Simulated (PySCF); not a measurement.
# Changing the system itself: NaHg, part 2 of 4

PySCF 2.14.0; each run moves one setting of the base script, with the edits that it forces.

**4. Charge +1 (singlet)**

Edit 2 changes charge: 0 → 1; spin (2S): 1 → 0; active space: 5 electrons in 5 orbitals → 8 electrons in 6 orbitals.

input.py

```python
from pyscf import gto, scf, mcscf

mol = gto.M(
    atom='Na 0 0 0; Hg 0 0 2.803',
    basis='def2-svp',
    ecp={'Hg': 'def2-svp'},
    charge=1,
    spin=0,
    verbose=4,
)
mf = scf.ROHF(mol)
mf.kernel()
mc = mcscf.CASSCF(mf, 6, 8)
mc.kernel()
mc.analyze()
mf.dip_moment()
print('orbital energies (hartree):', mf.mo_energy[..., max(0, mol.nelec[1]-3):mol.nelec[0]+3].round(4))
```

Run with:

```bash
> OMP_NUM_THREADS=1 python input.py
```

Log:

```text
[lines on the frontier levels of each cycle are left out]
[... 4 set-up lines left out, the same as in an earlier log ...]
[INPUT] num. electrons = 30
[INPUT] charge = 1
[INPUT] spin (= nelec alpha-beta = 2S) = 0
[... 4 set-up lines left out, the same as in an earlier log ...]
[INPUT]  2 Hg     0.000000000000   0.000000000000   2.803000000000 AA    0.000000000000   0.000000000000   5.296902327156 Bohr   0.0
[... 1 set-up line left out, the same as in an earlier log ...]
nuclear repulsion = 41.5337090268998
[... 20 set-up lines left out, the same as in an earlier log ...]
num. doubly occ = 15  num. singly occ = 0
[... 1 set-up line left out, the same as in an earlier log ...]
init E= -302.160308556506
cycle= 1 E= -313.834781057169  delta_E= -11.7  |g|=  1.3  |ddm|= 11.2
cycle= 2 E= -314.082117872297  delta_E= -0.247  |g|= 0.71  |ddm|= 2.44
cycle= 3 E= -314.170724112834  delta_E= -0.0886  |g|= 0.0349  |ddm|=  0.6
cycle= 4 E= -314.171310595856  delta_E= -0.000586  |g|= 0.0145  |ddm|= 0.107
cycle= 5 E= -314.171373321433  delta_E= -6.27e-05  |g|= 0.00446  |ddm|= 0.0187
cycle= 6 E= -314.171397298451  delta_E= -2.4e-05  |g|= 0.00105  |ddm|= 0.0205
cycle= 7 E= -314.171398190244  delta_E= -8.92e-07  |g|= 0.000204  |ddm|= 0.00233
cycle= 8 E= -314.171398234651  delta_E= -4.44e-08  |g|= 1.37e-05  |ddm|= 0.000693
cycle= 9 E= -314.171398234777  delta_E= -1.26e-10  |g|= 2.6e-06  |ddm|= 4.24e-05
Extra cycle  E= -314.171398234783  delta_E= -5.68e-12  |g|= 1.09e-06  |ddm|= 5.2e-06
converged SCF energy = -314.171398234783

******** <class 'pyscf.mcscf.mc1step.CASSCF'> ********
CAS (4e+4e, 6o), ncore = 11, nvir = 30
max_cycle_macro = 50
max_cycle_micro = 4
conv_tol = 1e-07
conv_tol_grad = None
orbital rotation max_stepsize = 0.02
orbital rotation threshold for CI restart = 0.01
augmented hessian ah_max_cycle = 30
augmented hessian ah_conv_tol = 1e-12
augmented hessian ah_linear dependence = 1e-14
augmented hessian ah_level shift = 1e-08
augmented hessian ah_start_tol = 2.5
augmented hessian ah_start_cycle = 3
augmented hessian ah_grad_trust_region = 3
kf_trust_region = 3
kf_interval = 4
ci_response_space = 4
ci_grad_trust_region = 3
with_dep4 0
natorb = False
canonicalization = True
sorting_mo_energy = False
ao2mo_level = 2
internal_rotation = False
******** <class 'pyscf.fci.direct_spin1.FCISolver'> ********
max. cycles = 50
conv_tol = 1e-08
davidson only = False
linear dependence = 1e-12
level shift = 0.001
max iter space = 12
nroots = 1
pspace_size = 400
spin = None
CASCI E = -314.173261930842  S^2 = 0.0000000
Set conv_tol_grad to 0.000316228
macro iter   1 ( 21 JK    4 micro), CASSCF E = -314.180225226231  dE = -6.96329539e-03  S^2 = 0.0000000
               |grad[o]|=0.00571  |grad[c]|=0.0129  |ddm|= 0.02  |maxRot[o]|=0.285
macro iter   2 ( 21 JK    4 micro), CASSCF E = -314.185717392208  dE = -5.49216598e-03  S^2 = 0.0000000
               |grad[o]|=0.00976  |grad[c]|=0.015  |ddm|=0.0153  |maxRot[o]|=0.311
macro iter   3 ( 21 JK    4 micro), CASSCF E = -314.189052459001  dE = -3.33506679e-03  S^2 = 0.0000000
               |grad[o]|=0.0104  |grad[c]|=0.0325  |ddm|=0.0102  |maxRot[o]|=0.208
macro iter   4 ( 21 JK    4 micro), CASSCF E = -314.190122826610  dE = -1.07036761e-03  S^2 = 0.0000000
               |grad[o]|=0.0109  |grad[c]|=0.0246  |ddm|=0.00591  |maxRot[o]|=0.0692
macro iter   5 ( 21 JK    4 micro), CASSCF E = -314.190686548565  dE = -5.63721955e-04  S^2 = 0.0000000
               |grad[o]|=0.0104  |grad[c]|=0.0211  |ddm|=0.00407  |maxRot[o]|=0.0498
macro iter   6 ( 21 JK    4 micro), CASSCF E = -314.191127658872  dE = -4.41110307e-04  S^2 = 0.0000000
               |grad[o]|=0.0101  |grad[c]|=0.0178  |ddm|=0.0028  |maxRot[o]|=0.0403
macro iter   7 ( 21 JK    4 micro), CASSCF E = -314.191616244577  dE = -4.88585705e-04  S^2 = 0.0000000
               |grad[o]|=0.00918  |grad[c]|=0.0143  |ddm|=0.00218  |maxRot[o]|=0.098
macro iter   8 ( 21 JK    4 micro), CASSCF E = -314.191952439680  dE = -3.36195103e-04  S^2 = 0.0000000
               |grad[o]|=0.00834  |grad[c]|=0.0154  |ddm|=0.00142  |maxRot[o]|=0.0803
macro iter   9 ( 21 JK    4 micro), CASSCF E = -314.192160484174  dE = -2.08044493e-04  S^2 = 0.0000000
               |grad[o]|=0.00831  |grad[c]|=0.0178  |ddm|=0.00118  |maxRot[o]|=0.0541
macro iter  10 ( 17 JK    4 micro), CASSCF E = -314.192537422765  dE = -3.76938591e-04  S^2 = 0.0000000
               |grad[o]|=0.00907  |grad[c]|=0.0212  |ddm|=0.00107  |maxRot[o]|=0.0904
[... 36 lines of further cycles left out ...]
macro iter  29 (  5 JK    2 micro), CASSCF E = -314.194370288356  dE = -2.84707363e-06  S^2 = 0.0000000
               |grad[o]|=0.000288  |grad[c]|=0.000936  |ddm|=0.000329  |maxRot[o]|=0.0217
macro iter  30 (  5 JK    2 micro), CASSCF E = -314.194371825844  dE = -1.53748806e-06  S^2 = 0.0000000
               |grad[o]|=0.000205  |grad[c]|=0.000456  |ddm|=0.000232  |maxRot[o]|= 0.02
macro iter  31 (  6 JK    1 micro), CASSCF E = -314.194372659367  dE = -8.33523075e-07  S^2 = 0.0000000
               |grad[o]|=0.000153  |grad[c]|=0.00142  |ddm|=0.000206  |maxRot[o]|=0.0317
macro iter  32 (  5 JK    2 micro), CASSCF E = -314.194373069631  dE = -4.10264761e-07  S^2 = 0.0000000
               |grad[o]|=0.000329  |grad[c]|=0.000672  |ddm|=0.000116  |maxRot[o]|=0.0239
macro iter  33 (  3 JK    1 micro), CASSCF E = -314.194373292694  dE = -2.23062671e-07  S^2 = 0.0000000
               |grad[o]|=0.000127  |grad[c]|=0.000577  |ddm|=9.83e-05  |maxRot[o]|=0.0182
macro iter  34 (  6 JK    1 micro), CASSCF E = -314.194373425319  dE = -1.32625303e-07  S^2 = 0.0000000
               |grad[o]|=6.09e-05  |grad[c]|=0.000807  |ddm|=5e-05  |maxRot[o]|=0.0202
macro iter  35 (  7 JK    2 micro), CASSCF E = -314.194373657292  dE = -2.31972820e-07  S^2 = 0.0000000
               |grad[o]|=0.000169  |grad[c]|=0.00528  |ddm|=6.81e-05  |maxRot[o]|=0.0483
macro iter  36 (  4 JK    1 micro), CASSCF E = -314.194373720197  dE = -6.29046895e-08  S^2 = 0.0000000
               |grad[o]|=5.62e-05  |grad[c]|=0.000386  |ddm|=3.5e-05  |maxRot[o]|=0.0118
macro iter  37 (  6 JK    1 micro), CASSCF E = -314.194373794005  dE = -7.38079962e-08  S^2 = 0.0000000
               |grad[o]|=0.000112  |grad[c]|=0.00129  |ddm|=2.55e-05  |maxRot[o]|=0.024
macro iter  38 (  7 JK    1 micro), CASSCF E = -314.194373817834  dE = -2.38290454e-08  S^2 = 0.0000000
               |grad[o]|=7.37e-05  |grad[c]|=0.000203  |ddm|=1.68e-05  |maxRot[o]|=0.009
1-step CASSCF converged in  38 macro (469 JK 108 micro) steps
CASSCF canonicalization
Density matrix diagonal elements [1.99474283 1.99929015 1.99339721 1.9692382  0.02364923 0.01968237]
CASSCF energy = -314.194373817834
CASCI E = -314.194373817834  E(CI) = -25.5829272187372  S^2 = 0.0000000
Natural occ [1.99996927 1.99499769 1.99475352 1.96721551 0.02339233 0.01967167]
Natural orbital (expansion on meta-Lowdin AOs) in CAS space
               #1        #2        #3        #4        #5
0 Na 1s          0.00008   0.00008   0.00000   0.00076   0.00041
0 Na 2s          0.01037   0.00015  -0.00000   0.00368  -0.00150
0 Na 3s         -0.00325   0.03159   0.00000   0.28038   0.29206
0 Na 4s          0.02990  -0.09342  -0.00000  -0.06808  -0.17797
0 Na 2px         0.00000  -0.00000   0.00432   0.00000  -0.00000
0 Na 2py         0.00000  -0.00000  -0.00361  -0.00000   0.00000
0 Na 2pz        -0.00083   0.00623   0.00000   0.00675  -0.00166
0 Na 3px         0.00000  -0.00000   0.09177  -0.00000  -0.00000
0 Na 3py         0.00000  -0.00000  -0.05196  -0.00000   0.00000
0 Na 3pz        -0.04930   0.06335   0.00000   0.08518   0.50916
0 Na 3dxy        0.02098   0.02125   0.00000  -0.00995  -0.01043
0 Na 3dyz        0.00000  -0.00000  -0.08872  -0.00000  -0.00000
0 Na 3dz^2      -0.02862   0.09717   0.00000   0.05853   0.33672
0 Na 3dxz        0.00000  -0.00000   0.15674  -0.00000  -0.00000
0 Na 3dx2-y2    -0.00048  -0.00564  -0.00000   0.00263   0.00191
1 Hg 5s         -0.60456  -0.00556   0.00000   0.02873  -0.00626
1 Hg 6s          0.18710  -0.05561   0.00000   0.89862  -0.19238
1 Hg 7s          0.01166  -0.02839  -0.00000  -0.04510  -0.12477
1 Hg 8s          0.10132   0.00502  -0.00000   0.02567  -0.08614
1 Hg 9s         -0.00144   0.01534   0.00000   0.01399   0.02223
1 Hg 10s        -0.19625  -0.01652   0.00000  -0.09131  -0.03079
1 Hg 5px         0.00000  -0.00000  -0.00451   0.00000  -0.00000
1 Hg 5py        -0.00000   0.00000   0.00384   0.00000  -0.00000
1 Hg 5pz         0.37360   0.00587   0.00000   0.01334  -0.16955
1 Hg 6px        -0.00000  -0.00000  -0.02891   0.00000  -0.00000
1 Hg 6py         0.00000  -0.00000  -0.00365  -0.00000  -0.00000
1 Hg 6pz        -0.19678   0.08934   0.00000  -0.03049  -0.62874
1 Hg 7px         0.00000   0.00000  -0.07597   0.00000  -0.00000
1 Hg 7py        -0.00000  -0.00000   0.00479  -0.00000  -0.00000
1 Hg 7pz        -0.02001   0.19011   0.00000   0.00846  -0.04050
1 Hg 5dxy       -0.28144   0.72492   0.00000   0.15202  -0.07660
1 Hg 5dyz       -0.00001   0.00000  -0.65606   0.00000  -0.00000
1 Hg 5dz^2      -0.00708  -0.08033  -0.00000   0.03464  -0.00059
1 Hg 5dxz        0.45323   0.45155   0.00000  -0.19224   0.00377
1 Hg 5dx2-y2    -0.00001   0.00000   0.55082   0.00000  -0.00000
1 Hg 6dxy       -0.11528   0.34565   0.00000   0.09727   0.04435
1 Hg 6dyz        0.00000  -0.00000   0.34358  -0.00000  -0.00000
1 Hg 6dz^2       0.00413   0.04750   0.00000  -0.02146  -0.00101
1 Hg 6dxz        0.26306   0.26474   0.00000  -0.11819  -0.00688
1 Hg 6dx2-y2     0.00001  -0.00000  -0.31281  -0.00000  -0.00000
1 Hg 5f-3       -0.00036  -0.00028   0.00000   0.00037  -0.08830
1 Hg 5f-2       -0.00000  -0.00000  -0.00100  -0.00000   0.00000
1 Hg 5f-1        0.00061  -0.00133   0.00000   0.00054   0.08461
1 Hg 5f+0       -0.00000  -0.00000  -0.00325  -0.00000  -0.00000
1 Hg 5f+1        0.00002   0.00007  -0.00000  -0.00008   0.01598
1 Hg 5f+2       -0.00000  -0.00000   0.00003  -0.00000   0.00000
1 Hg 5f+3        0.00000   0.00000  -0.00005  -0.00000  -0.00000
               #6
0 Na 1s          0.00000
0 Na 2s         -0.00000
0 Na 3s          0.00000
0 Na 4s         -0.00000
0 Na 2px         0.00083
0 Na 2py        -0.00069
0 Na 2pz        -0.00000
0 Na 3px         0.21884
0 Na 3py        -0.18495
0 Na 3pz         0.00000
0 Na 3dxy       -0.00000
0 Na 3dyz       -0.20368
0 Na 3dz^2       0.00000
0 Na 3dxz        0.23934
0 Na 3dx2-y2     0.00000
1 Hg 5s         -0.00000
1 Hg 6s         -0.00000
1 Hg 7s         -0.00000
1 Hg 8s         -0.00000
1 Hg 9s          0.00000
1 Hg 10s        -0.00000
1 Hg 5px         0.13308
1 Hg 5py        -0.11136
1 Hg 5pz        -0.00000
1 Hg 6px         0.61589
1 Hg 6py        -0.51500
1 Hg 6pz        -0.00000
1 Hg 7px         0.26325
1 Hg 7py        -0.21919
1 Hg 7pz        -0.00000
1 Hg 5dxy       -0.00000
1 Hg 5dyz        0.05430
1 Hg 5dz^2       0.00000
1 Hg 5dxz        0.00000
1 Hg 5dx2-y2    -0.04513
1 Hg 6dxy       -0.00000
1 Hg 6dyz        0.04820
1 Hg 6dz^2      -0.00000
1 Hg 6dxz       -0.00000
1 Hg 6dx2-y2     0.01022
1 Hg 5f-3       -0.00000
1 Hg 5f-2        0.03210
1 Hg 5f-1        0.00000
1 Hg 5f+0        0.03847
1 Hg 5f+1       -0.00000
1 Hg 5f+2       -0.06499
1 Hg 5f+3        0.11392
<mo_coeff-mcscf|mo_coeff-hf>  1      1        1.00000000
<mo_coeff-mcscf|mo_coeff-hf>  2      2       -0.68837727
<mo_coeff-mcscf|mo_coeff-hf>  2      3        0.67745956
<mo_coeff-mcscf|mo_coeff-hf>  3      4        0.40984638
<mo_coeff-mcscf|mo_coeff-hf>  3      5        0.91215446
<mo_coeff-mcscf|mo_coeff-hf>  4      4        0.91212768
<mo_coeff-mcscf|mo_coeff-hf>  4      5       -0.40983465
<mo_coeff-mcscf|mo_coeff-hf>  5      6        0.99999910
<mo_coeff-mcscf|mo_coeff-hf>  6      3        0.61049340
<mo_coeff-mcscf|mo_coeff-hf>  6      14      -0.56627608
<mo_coeff-mcscf|mo_coeff-hf>  7      7        0.99983487
<mo_coeff-mcscf|mo_coeff-hf>  8      8        0.91360258
<mo_coeff-mcscf|mo_coeff-hf>  8      9        0.40660832
<mo_coeff-mcscf|mo_coeff-hf>  9      8       -0.40659848
<mo_coeff-mcscf|mo_coeff-hf>  9      9        0.91358049
<mo_coeff-mcscf|mo_coeff-hf>  10     11       0.93174522
<mo_coeff-mcscf|mo_coeff-hf>  11     13       0.96925871
<mo_coeff-mcscf|mo_coeff-hf>  12     12       0.93169009
<mo_coeff-mcscf|mo_coeff-hf>  13     2        0.59993825
<mo_coeff-mcscf|mo_coeff-hf>  13     10      -0.60898008
<mo_coeff-mcscf|mo_coeff-hf>  14     10       0.58577694
<mo_coeff-mcscf|mo_coeff-hf>  14     14       0.70940829
<mo_coeff-mcscf|mo_coeff-hf>  15     15       0.91716195
<mo_coeff-mcscf|mo_coeff-hf>  16     16       0.42149746
<mo_coeff-mcscf|mo_coeff-hf>  16     19       0.68936278
<mo_coeff-mcscf|mo_coeff-hf>  17     17       0.48386779
<mo_coeff-mcscf|mo_coeff-hf>  17     18      -0.42852466
<mo_coeff-mcscf|mo_coeff-hf>  17     20       0.54700957
<mo_coeff-mcscf|mo_coeff-hf>  17     35       0.45352869
<mo_coeff-mcscf|mo_coeff-hf>  18     16      -0.87124627
<mo_coeff-mcscf|mo_coeff-hf>  18     19       0.48545722
<mo_coeff-mcscf|mo_coeff-hf>  19     17       0.66289380
<mo_coeff-mcscf|mo_coeff-hf>  19     18       0.74850715
<mo_coeff-mcscf|mo_coeff-hf>  20     17      -0.49210693
<mo_coeff-mcscf|mo_coeff-hf>  20     18       0.43581891
<mo_coeff-mcscf|mo_coeff-hf>  20     20       0.75172992
<mo_coeff-mcscf|mo_coeff-hf>  21     21       0.99785996
<mo_coeff-mcscf|mo_coeff-hf>  22     22       0.99186679
<mo_coeff-mcscf|mo_coeff-hf>  23     23       0.93426976
<mo_coeff-mcscf|mo_coeff-hf>  24     26       0.94449412
<mo_coeff-mcscf|mo_coeff-hf>  25     25       0.99240272
<mo_coeff-mcscf|mo_coeff-hf>  26     24       0.97940436
<mo_coeff-mcscf|mo_coeff-hf>  27     27       0.50584030
<mo_coeff-mcscf|mo_coeff-hf>  27     28       0.86262044
<mo_coeff-mcscf|mo_coeff-hf>  28     27       0.86207648
<mo_coeff-mcscf|mo_coeff-hf>  28     28      -0.50549883
<mo_coeff-mcscf|mo_coeff-hf>  29     29       0.94371249
<mo_coeff-mcscf|mo_coeff-hf>  30     30       0.93719808
<mo_coeff-mcscf|mo_coeff-hf>  31     31       0.93703429
<mo_coeff-mcscf|mo_coeff-hf>  32     33       0.72423342
<mo_coeff-mcscf|mo_coeff-hf>  32     34      -0.47257482
<mo_coeff-mcscf|mo_coeff-hf>  33     32       0.97528731
<mo_coeff-mcscf|mo_coeff-hf>  34     33       0.54647019
<mo_coeff-mcscf|mo_coeff-hf>  34     34       0.83747537
<mo_coeff-mcscf|mo_coeff-hf>  35     33      -0.40504621
<mo_coeff-mcscf|mo_coeff-hf>  35     35       0.71943647
<mo_coeff-mcscf|mo_coeff-hf>  36     37       0.90818009
<mo_coeff-mcscf|mo_coeff-hf>  37     36       0.91892754
<mo_coeff-mcscf|mo_coeff-hf>  38     42       0.89194833
<mo_coeff-mcscf|mo_coeff-hf>  39     38       0.69417041
<mo_coeff-mcscf|mo_coeff-hf>  39     40      -0.67273173
<mo_coeff-mcscf|mo_coeff-hf>  40     39       0.95474374
<mo_coeff-mcscf|mo_coeff-hf>  41     38       0.64872592
<mo_coeff-mcscf|mo_coeff-hf>  41     40       0.73370879
<mo_coeff-mcscf|mo_coeff-hf>  42     41       0.95798234
<mo_coeff-mcscf|mo_coeff-hf>  43     43       0.61825606
<mo_coeff-mcscf|mo_coeff-hf>  43     44       0.78477696
<mo_coeff-mcscf|mo_coeff-hf>  44     43       0.73933502
<mo_coeff-mcscf|mo_coeff-hf>  44     44      -0.58191584
<mo_coeff-mcscf|mo_coeff-hf>  45     45       0.99928148
<mo_coeff-mcscf|mo_coeff-hf>  46     46       0.99999998
<mo_coeff-mcscf|mo_coeff-hf>  47     47       1.00000000
** Largest CI components **
  [alpha occ-orbitals] [beta occ-orbitals]            CI coefficient
  [0 1 2 3]            [0 1 2 3]                      -0.989050090156
 ** Mulliken pop on meta-lowdin orthogonal AOs  **
 ** Mulliken pop  **
pop of  0 Na 1s           2.00000
pop of  0 Na 2s           1.99967
pop of  0 Na 3s           0.18049
pop of  0 Na 4s           0.03164
pop of  0 Na 2px          1.99999
pop of  0 Na 2py          1.99999
pop of  0 Na 2pz          1.99994
pop of  0 Na 3px          0.03484
pop of  0 Na 3py          0.01930
pop of  0 Na 3pz          0.03504
pop of  0 Na 3dxy         0.00326
pop of  0 Na 3dyz         0.04012
pop of  0 Na 3dz^2        0.03487
pop of  0 Na 3dxz         0.08535
pop of  0 Na 3dx2-y2      0.00714
pop of  1 Hg 5s           1.78109
pop of  1 Hg 6s           1.76279
pop of  1 Hg 7s           0.00860
pop of  1 Hg 8s           0.04182
pop of  1 Hg 9s           0.00112
pop of  1 Hg 10s          0.18986
pop of  1 Hg 5px          1.65576
pop of  1 Hg 5py          1.65589
pop of  1 Hg 5pz          1.65975
pop of  1 Hg 6px          0.22734
pop of  1 Hg 6py          0.22250
pop of  1 Hg 6pz          0.26504
pop of  1 Hg 7px          0.14136
pop of  1 Hg 7py          0.12074
pop of  1 Hg 7pz          0.19463
pop of  1 Hg 5dxy         1.46617
pop of  1 Hg 5dyz         1.46495
pop of  1 Hg 5dz^2        1.48382
pop of  1 Hg 5dxz         1.48696
pop of  1 Hg 5dx2-y2      1.47648
pop of  1 Hg 6dxy         0.33578
pop of  1 Hg 6dyz         0.39864
pop of  1 Hg 6dz^2        0.50894
pop of  1 Hg 6dxz         0.50679
pop of  1 Hg 6dx2-y2      0.47077
pop of  1 Hg 5f-3         0.00018
pop of  1 Hg 5f-2         0.00003
pop of  1 Hg 5f-1         0.00018
pop of  1 Hg 5f+0         0.00006
pop of  1 Hg 5f+1         0.00001
pop of  1 Hg 5f+2         0.00008
pop of  1 Hg 5f+3         0.00026
 ** Mulliken atomic charges  **
charge of    0Na =      0.52836
charge of    1Hg =      0.47164
Mulliken spin population analysis on meta-Lowdin AOs:
 ** Mulliken pop on meta-lowdin orthogonal AOs  **
 ** Mulliken pop  **
pop of  0 Na 1s          -0.00000
pop of  0 Na 2s          -0.00000
pop of  0 Na 3s          -0.00000
pop of  0 Na 4s          -0.00000
pop of  0 Na 2px          0.00000
pop of  0 Na 2py         -0.00000
pop of  0 Na 2pz         -0.00000
pop of  0 Na 3px          0.00000
pop of  0 Na 3py         -0.00000
pop of  0 Na 3pz         -0.00000
pop of  0 Na 3dxy        -0.00000
pop of  0 Na 3dyz        -0.00000
pop of  0 Na 3dz^2       -0.00000
pop of  0 Na 3dxz         0.00000
pop of  0 Na 3dx2-y2     -0.00000
pop of  1 Hg 5s          -0.00000
pop of  1 Hg 6s          -0.00000
pop of  1 Hg 7s          -0.00000
pop of  1 Hg 8s           0.00000
pop of  1 Hg 9s          -0.00000
pop of  1 Hg 10s         -0.00000
pop of  1 Hg 5px          0.00000
pop of  1 Hg 5py         -0.00000
pop of  1 Hg 5pz          0.00000
pop of  1 Hg 6px          0.00000
pop of  1 Hg 6py          0.00000
pop of  1 Hg 6pz         -0.00000
pop of  1 Hg 7px          0.00000
pop of  1 Hg 7py          0.00000
pop of  1 Hg 7pz          0.00000
pop of  1 Hg 5dxy        -0.00000
pop of  1 Hg 5dyz        -0.00000
pop of  1 Hg 5dz^2       -0.00000
pop of  1 Hg 5dxz         0.00000
pop of  1 Hg 5dx2-y2     -0.00000
pop of  1 Hg 6dxy        -0.00000
pop of  1 Hg 6dyz         0.00000
pop of  1 Hg 6dz^2        0.00000
pop of  1 Hg 6dxz        -0.00000
pop of  1 Hg 6dx2-y2      0.00000
pop of  1 Hg 5f-3        -0.00000
pop of  1 Hg 5f-2         0.00000
pop of  1 Hg 5f-1        -0.00000
pop of  1 Hg 5f+0         0.00000
pop of  1 Hg 5f+1        -0.00000
pop of  1 Hg 5f+2         0.00000
pop of  1 Hg 5f+3         0.00000
 ** Mulliken atomic charges  **
charge of    0Na =     11.00000
charge of    1Hg =     20.00000
spop of 0 Na 1s        -0.00000
spop of 0 Na 2s        -0.00000
spop of 0 Na 3s        -0.00000
spop of 0 Na 4s        -0.00000
spop of 0 Na 2px        0.00000
spop of 0 Na 2py       -0.00000
spop of 0 Na 2pz       -0.00000
spop of 0 Na 3px        0.00000
spop of 0 Na 3py       -0.00000
spop of 0 Na 3pz       -0.00000
spop of 0 Na 3dxy      -0.00000
spop of 0 Na 3dyz      -0.00000
spop of 0 Na 3dz^2     -0.00000
spop of 0 Na 3dxz       0.00000
spop of 0 Na 3dx2-y2   -0.00000
spop of 1 Hg 5s        -0.00000
spop of 1 Hg 6s        -0.00000
spop of 1 Hg 7s        -0.00000
spop of 1 Hg 8s         0.00000
spop of 1 Hg 9s        -0.00000
spop of 1 Hg 10s       -0.00000
spop of 1 Hg 5px        0.00000
spop of 1 Hg 5py       -0.00000
spop of 1 Hg 5pz        0.00000
spop of 1 Hg 6px        0.00000
spop of 1 Hg 6py        0.00000
spop of 1 Hg 6pz       -0.00000
spop of 1 Hg 7px        0.00000
spop of 1 Hg 7py        0.00000
spop of 1 Hg 7pz        0.00000
spop of 1 Hg 5dxy      -0.00000
spop of 1 Hg 5dyz      -0.00000
spop of 1 Hg 5dz^2     -0.00000
spop of 1 Hg 5dxz       0.00000
spop of 1 Hg 5dx2-y2   -0.00000
spop of 1 Hg 6dxy      -0.00000
spop of 1 Hg 6dyz       0.00000
spop of 1 Hg 6dz^2      0.00000
spop of 1 Hg 6dxz      -0.00000
spop of 1 Hg 6dx2-y2    0.00000
spop of 1 Hg 5f-3      -0.00000
spop of 1 Hg 5f-2       0.00000
spop of 1 Hg 5f-1      -0.00000
spop of 1 Hg 5f+0       0.00000
spop of 1 Hg 5f+1      -0.00000
spop of 1 Hg 5f+2       0.00000
spop of 1 Hg 5f+3       0.00000
Mulliken atomic spins:
spin of  0Na =      0.00000
spin of  1Hg =      0.00000

WARN: System has nonzero charge 1; the dipole moment is origin-dependent.
Location of origin: [0. 0. 0.]

Dipole moment(X, Y, Z, Debye): -0.00000, -0.00000,  2.97761
orbital energies (hartree): [-0.789  -0.789  -0.5161 -0.1523 -0.1049 -0.1049]
```

It took 17 s on 1 thread of Arm Neoverse N1, shared host.

This run: E(SCF) = -314.171398 Eh (+4.2569 eV from the base), 9 cycles, E(CAS) − E(SCF) = -0.02298 Eh.

The dipole of an ion depends on the origin.

Natural occupations of the active orbitals: 2.00, 1.99, 1.99, 1.97, 0.02, 0.02. All lie within 0.1 of a whole number.

[end of part 2 of 4]
